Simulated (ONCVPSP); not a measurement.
**Fluorine: generating and testing an ONCV potential**

Task: generate the file, and judge it by its errors in other configurations, its logarithmic derivatives, its ghosts and its cutoff.

The numbers are computed with ONCVPSP 4.0.1.1 (patched build) (PBEsol, scalar-relativistic, spin-unpolarised reference atom).

## 1. Settings

Typed settings, in words:

```
element                 : fluorine (F, Z = 9)
type                    : optimised norm-conserving Vanderbilt (ONCV)
frozen core             : [He]
valence charge          : 7
reference configuration : 2s2 2p5
partial waves           : 2s: rc 0.85 bohr, ncon 3, nbas 7, qcut 6.5 1/bohr, 2 projectors, debl 0.3 Ha; 2p: rc 1.00 bohr, ncon 3, nbas 6, qcut 15.9 1/bohr, 3 projectors, debl 3.2 Ha; d scattering state at 0.06 Ha: rc 0.95 bohr, ncon 4, nbas 7, qcut 8.8 1/bohr, 2 projectors, debl 3.4 Ha
local potential         : polynomial inside 0.65 bohr (lpopt 5, dvloc0 1 Ha)
core correction         : not asked for
```

An earlier all-electron run gives the scale for the radii.

All-electron outer shells of the reference configuration (PBEsol, scalar-relativistic, ld1.x):

```tsv
shell	level (eV)	outermost node (bohr)	outermost maximum (bohr)
1s	-661.16	–	0.11
2s	-29.72	0.24	0.76
2p	-11.05	–	0.71
```

## 2. The generation run

File F.dat:

```
# ATOM AND REFERENCE CONFIGURATION
# atsym  z   nc   nv     iexc    psfile
  F 9.00    1    2  -116133      upf
#
#   n    l    f
    1    0    2.00
    2    0    2.00
    2    1    5.00
#
# PSEUDOPOTENTIAL AND OPTIMIZATION
# lmax
    2
#
#   l,   rc,      ep,       ncon, nbas, qcut
    0    0.85    0.00    3    7    6.50
    1    1.00    0.00    3    6   15.90
    2    0.95    0.06    4    7    8.80
#
# LOCAL POTENTIAL
# lloc, lpopt,  rc(5),   dvloc0
    4    5    0.65    1.00
#
# VANDERBILT-KLEINMAN-BYLANDER PROJECTORs
# l, nproj, debl
    0    2    0.30
    1    3    3.20
    2    2    3.40
#
# MODEL CORE CHARGE
# icmod, fcfact, rcfact
    0    0.00    0.00
#
# LOG DERIVATIVE ANALYSIS
# epsh1, epsh2, depsh
   -3.00    5.00    0.02
#
# OUTPUT GRID
# rlmax, drl
    6.00    0.01
#
# TEST CONFIGURATIONS
# ncnf
    4
# nvcnf
#   n    l    f
    2
    2    0    2.00
    2    1    4.00
#
    2
    2    0    2.00
    2    1    3.00
#
    2
    2    0    2.00
    2    1    2.00
#
    2
    2    0    1.00
    2    1    5.00
#
```

On the command line:

```sh
$ oncvpsp.x < F.dat > F.out
```

Output in F.out (without the consistency checks and plot data):

```text
ONCVPSP  (Optimized Norm-Conservinng Vanderbilt PSeudopotential)
scalar-relativistic version 4.0.1.1, modified

#   n    l    f        energy (Ha)
    1    0    2.00    -2.4297297E+01
    2    0    2.00    -1.0922101E+00
    2    1    5.00    -4.0614829E-01

Reference configufation results
  iterations    20
  all-electron total energy (Ha)   -9.94479506D+01

Begin loop to  construct optimized pseudo wave functions
and semi-local pseudopoentials for all angular momenta

WARNING wellstate: negative energy specified for n= 3 l=  0
WARNING scattering state with energy  0.25000000
WARNING will be used for the first projector

   Wellstate for l =  0  n =  3
     eigenvalue =   0.2500
     asymptotic potential =   0.7500
     half-point radius =  4.6957

Calculating optimized projector #   1

 for l=   0

    Fraction of norm inside rc  0.427896
    Optimizing pswf for qcut=   6.48 a_B^-1,  ecut=  21.00 Ha
    Residual kinetic energy error=  9.12D-03 Ha

    Energy error per electron        Cutoff
         Ha          eV             Ha
         0.01000     0.27211       20.23
         0.00100     0.02721      160.75
         0.00010     0.00272      265.55

Calculating optimized projector #   2

 for l=   0

    Fraction of norm inside rc  0.042830
    Optimizing pswf for qcut=   6.48 a_B^-1,  ecut=  21.00 Ha
    Residual kinetic energy error=  1.36D-03 Ha

    Energy error per electron        Cutoff
         Ha          eV             Ha
         0.01000     0.27211        5.16
         0.00100     0.02721       23.09
         0.00010     0.00272      110.57
         0.00001     0.00027      326.21

   Wellstate for l =  1  n =  4
     eigenvalue =   2.7939
     asymptotic potential =   3.2939
     half-point radius =  2.8208

   Wellstate for l =  1  n =  5
     eigenvalue =   5.9939
     asymptotic potential =   6.4939
     half-point radius =  2.5932

Calculating optimized projector #   1

 for l=   1

    Fraction of norm inside rc  0.528219
    Optimizing pswf for qcut=  15.91 a_B^-1,  ecut= 126.63 Ha
    Residual kinetic energy error=  1.80D-08 Ha

    Energy error per electron        Cutoff
         Ha          eV             Ha
         0.01000     0.27211       50.68
         0.00100     0.02721       67.85
         0.00010     0.00272       82.24
         0.00001     0.00027       94.07

Calculating optimized projector #   2

 for l=   1

    Fraction of norm inside rc  0.070472
    Optimizing pswf for qcut=  15.91 a_B^-1,  ecut= 126.63 Ha
    Residual kinetic energy error=  7.23D-09 Ha

    Energy error per electron        Cutoff
         Ha          eV             Ha
         0.01000     0.27211       47.31
         0.00100     0.02721       67.16
         0.00010     0.00272       83.95
         0.00001     0.00027       97.86

Calculating optimized projector #   3

 for l=   1

    Fraction of norm inside rc  0.054662
    Optimizing pswf for qcut=  15.91 a_B^-1,  ecut= 126.63 Ha
    Residual kinetic energy error=  6.56D-08 Ha

    Energy error per electron        Cutoff
         Ha          eV             Ha
         0.01000     0.27211       53.13
         0.00100     0.02721       73.81
         0.00010     0.00272       91.17
         0.00001     0.00027      105.19

   Wellstate for l =  2  n =  3
     eigenvalue =   0.0600
     asymptotic potential =   0.5600
     half-point radius = 34.7673

   Wellstate for l =  2  n =  4
     eigenvalue =   3.4600
     asymptotic potential =   3.9600
     half-point radius =  2.4620

Calculating optimized projector #   1

 for l=   2

    Fraction of norm inside rc  0.000002
    Optimizing pswf for qcut=   8.82 a_B^-1,  ecut=  38.86 Ha
    Residual kinetic energy error=  4.86D-09 Ha

    Energy error per electron        Cutoff
         Ha          eV             Ha
         0.01000     0.27211        0.02
         0.00100     0.02721        0.15
         0.00010     0.00272        0.44
         0.00001     0.00027        1.84

Calculating optimized projector #   2

 for l=   2

    Fraction of norm inside rc  0.077732
    Optimizing pswf for qcut=   8.82 a_B^-1,  ecut=  38.86 Ha
    Residual kinetic energy error=  6.24D-04 Ha

    Energy error per electron        Cutoff
         Ha          eV             Ha
         0.01000     0.27211       21.46
         0.00100     0.02721       35.98
         0.00010     0.00272       49.99
         0.00001     0.00027      104.85

Construct Vanderbilt / Kleinmman-Bylander projectors

B matrix Hermiticity error, ll=   0
   1   2    6.2259E-05

  Orthonormal projector coefficients  4.2282E+01  7.3384E+00

B matrix Hermiticity error, ll=   1
   1   2   -1.8732E-04
   1   3    2.9259E-04
   2   3    1.0254E-04

  Orthonormal projector coefficients -9.3555E+00 -3.2924E+00 -4.4199E-01

B matrix Hermiticity error, ll=   2
   1   2    2.8916E-07

  Orthonormal projector coefficients -1.3201E+01 -1.3710E+00

Pseudoatom total energy  -24.045825

Diagnostic tests using Vanderbilt-Kleinman-Bylander pseudopotentials
  1 or more projectors used as specified by nproj input data

   l    rcore       rmatch      e in        delta e   norm test  slope test

   0   0.8532584   0.8791652  -1.0922101   0.0002294   1.0000959   1.0008771
   0   0.8532584   0.8791652   0.2500000   0.0005696   1.0001885   1.0001885

   1   1.0028271   1.0332751  -0.4061483  -0.0000327   1.0000529   1.0000163
   1   1.0028271   1.0332751   2.7938517  -0.0000020   1.0002228   1.0002228
   1   1.0028271   1.0332751   5.9938517   0.0000739   1.0003304   1.0003304

   2   0.9502639   0.9791160   0.0600000   0.0000218   1.0000734   1.0000734
   2   0.9502639   0.9791160   3.4600000   0.0000858   1.0001503   1.0001503

 Testing for bound ghosts
   n   l    E NL Schr. Eq   E Basis Diag.   E Cutoff

   1   0       -1.091981       -1.059848    256.75

   2   1       -0.406181       -0.378911    220.19

 Testing for highly-localized positive-energy ghosts
       l    <radius>/rc     E Basis Diag.   E Cutoff

Test configuration 0

   n   l     f        eae           eps        diff
   1   0  2.0000  -24.29729709
   2   0  2.0000   -1.09221012   -1.09198069    2.29D-04
   2   1  5.0000   -0.40614829   -0.40618102   -3.27D-05

    Total energies and differences
      AE_ref= -9.94479506D+01  AE_tst= -9.94479506D+01  dif=  0.00D+00
      PS_ref= -2.40458246D+01  PS_tst= -2.40458246D+01  dif=  1.78D-14
      PSP excitation error= -1.78D-14

Test configuration 1

   n   l     f        eae           eps        diff
   1   0  2.0000  -25.05871057
   2   0  2.0000   -1.73391728   -1.73445499   -5.38D-04
   2   1  4.0000   -1.03707069   -1.03641423    6.56D-04

    Total energies and differences
      AE_ref= -9.94479506D+01  AE_tst= -9.87380723D+01  dif=  7.10D-01
      PS_ref= -2.40458246D+01  PS_tst= -2.33361113D+01  dif=  7.10D-01
      PSP excitation error=  1.65D-04

Test configuration 2

   n   l     f        eae           eps        diff
   1   0  2.0000  -26.01773783
   2   0  2.0000   -2.48991970   -2.49120220   -1.28D-03
   2   1  3.0000   -1.79621314   -1.79291565    3.30D-03

    Total energies and differences
      AE_ref= -9.94479506D+01  AE_tst= -9.73313756D+01  dif=  2.12D+00
      PS_ref= -2.40458246D+01  PS_tst= -2.19310925D+01  dif=  2.11D+00
      PSP excitation error=  1.84D-03

Test configuration 3

   n   l     f        eae           eps        diff
   1   0  2.0000  -27.15917811
   2   0  2.0000   -3.34176194   -3.34293735   -1.18D-03
   2   1  2.0000   -2.66750771   -2.65756867    9.94D-03

    Total energies and differences
      AE_ref= -9.94479506D+01  AE_tst= -9.51084546D+01  dif=  4.34D+00
      PS_ref= -2.40458246D+01  PS_tst= -1.97142557D+01  dif=  4.33D+00
      PSP excitation error=  7.93D-03

Test configuration 4

   n   l     f        eae           eps        diff
   1   0  2.0000  -25.05902907
   2   0  1.0000   -1.74046665   -1.74008623    3.80D-04
   2   1  5.0000   -1.04174687   -1.04292255   -1.18D-03

    Total energies and differences
      AE_ref= -9.94479506D+01  AE_tst= -9.80402853D+01  dif=  1.41D+00
      PS_ref= -2.40458246D+01  PS_tst= -2.26385419D+01  dif=  1.41D+00
      PSP excitation error=  3.83D-04
```

Wall time 4.9 s (1 thread of Neoverse-N1, shared host).

The projector energies used in the s channel were -1.092, 0.250 Ha; the program set a typed value aside.

Partial waves on a coarse radial grid (AE all-electron, PS pseudo):

```
r (bohr)    2s AE   2s PS
   0.050  -0.3814  0.0868
   0.100  -0.4479  0.1721
   0.150  -0.3506  0.2552
   0.200  -0.1763  0.3369
   0.250   0.0251  0.4183
   0.300   0.2250  0.4997
   0.350   0.4084  0.5795
   0.400   0.5678  0.6553
   0.450   0.7011  0.7248
   0.500   0.8077  0.7871
   0.550   0.8897  0.8434
   0.600   0.9496  0.8955
   0.650   0.9898  0.9432
   0.700   1.0134  0.9832
   0.750   1.0230  1.0100
   0.800   1.0212  1.0187
   0.850   1.0100  1.0099
   0.900   0.9913  0.9913
   0.950   0.9669  0.9669
   1.000   0.9381  0.9380
   1.050   0.9060  0.9059
   1.100   0.8716  0.8716
   1.150   0.8357  0.8357
   1.200   0.7990  0.7990
   1.250   0.7620  0.7620
   1.300   0.7250  0.7250
```

## 3. The configuration tests of the same run

Excitation and ionisation energies from 2s2 2p5, with the error of the potential.

| valence configuration | charge | ΔE all-electron (eV) | error AE − PS (meV) |
| --- | --- | --- | --- |
| 2s2 2p4 | +1 | 19.317 | +4.5 |
| 2s2 2p3 | +2 | 57.595 | +50 |
| 2s2 2p2 | +3 | 118.084 | +216 |
| 2s1 2p5 | +1 | 38.305 | +10 |

## 4. Does it scatter like the atom?

Taken from the files of the generation run. The phase is arctan(r·R′/R) of the radial function R, unwrapped, with energies in Ha. A pole is an energy at which the radial function vanishes at the test radius. The pseudo phase is shifted by a multiple of π to meet the all-electron one at the reference energy. Levels narrower than the energy grid can be missing from the poles. The last column is the largest difference on the grid between −0.5 and +0.5 Ha.

| channel | radius (bohr) | reference (Ha) | poles AE | poles PS | window around the reference with phases within 0.05 rad (Ha) | largest difference near zero (rad) |
| --- | --- | --- | --- | --- | --- | --- |
| s | 0.86 | -1.09 | none | none | the whole range | 0.000 |
| p | 1.01 | -0.41 | 2.07 | 2.07 | the whole range | 0.000 |
| d | 0.96 | 0.06 | none | none | the whole range | 0.000 |

Phases (rad) along the scan:

```
E (Ha)    s AE    s PS    d AE    d PS
 -2.98  -0.142  -0.142   1.115   1.115
 -2.54  -0.357  -0.357   1.089   1.089
 -2.10  -0.558  -0.557   1.060   1.060
 -1.66  -0.732  -0.731   1.027   1.027
 -1.22  -0.876  -0.876   0.988   0.988
 -0.78  -0.994  -0.994   0.943   0.943
 -0.34  -1.090  -1.090   0.888   0.888
  0.10  -1.169  -1.169   0.822   0.822
  0.54  -1.234  -1.234   0.742   0.742
  0.98  -1.289  -1.289   0.643   0.643
  1.42  -1.336  -1.336   0.520   0.520
  1.86  -1.376  -1.376   0.370   0.370
  2.30  -1.411  -1.411   0.191   0.191
  2.74  -1.443  -1.443  -0.014  -0.014
  3.18  -1.471  -1.471  -0.230  -0.230
  3.62  -1.497  -1.497  -0.439  -0.439
  4.06  -1.520  -1.520  -0.626  -0.626
  4.50  -1.542  -1.542  -0.783  -0.783
  4.94  -1.563  -1.563  -0.913  -0.913
```

## 5. Plane-wave cutoff and ghosts

From the same output: the cutoffs (Ha) at which the residual kinetic energy of the hardest occupied pseudo-wave falls to 1 and 0.1 mHa per electron are 161 Ha and 266 Ha.

The program's own ghost test: no bound ghost flagged; no localised positive-energy state flagged.

Cutoff (Ha) at which the first wave of each channel reaches a given error (Ha per electron):

```
  error      s     p    d
1.0e-02   20.2  50.7  0.0
3.2e-03   52.9  59.6  0.1
1.0e-03  160.7  67.9  0.1
3.2e-04  190.0  75.4  0.3
1.0e-04  265.6  82.2  0.4
```

## 6. Outcome

| quantity | value |
| --- | --- |
| cutoffs for 1 and 0.1 mHa per electron, occupied waves | 161 Ha and 266 Ha |
| bound ghosts | none found |
| GHOST(+) flags | none at low energy |
| largest test error (AE − PS) | +216 meV, for 2s2 2p2 |
| largest phase difference near zero energy, channels read | 0.000 rad |
| projector energies reset by the program | s: -1.092, 0.250 Ha |

In words: The worst unpolarised test, 2s2 2p2, is off by 216 meV on 118.1 eV; by total energies transferability rates as fair for so large an energy. That test lies far up in energy; among those under 40 eV, nearer to bonding, the largest error is 10 meV. By its cutoff, 161 Ha for the looser tolerance, it is very hard. At the looser tolerance the 2s wave is the slowest; 2p needs 68 Ha. It is free of bound ghosts as far as tested. Near zero energy the phases of the channels with partial waves agree within 0.001 rad. These are tests on the free atom; a crystal test is still owed.
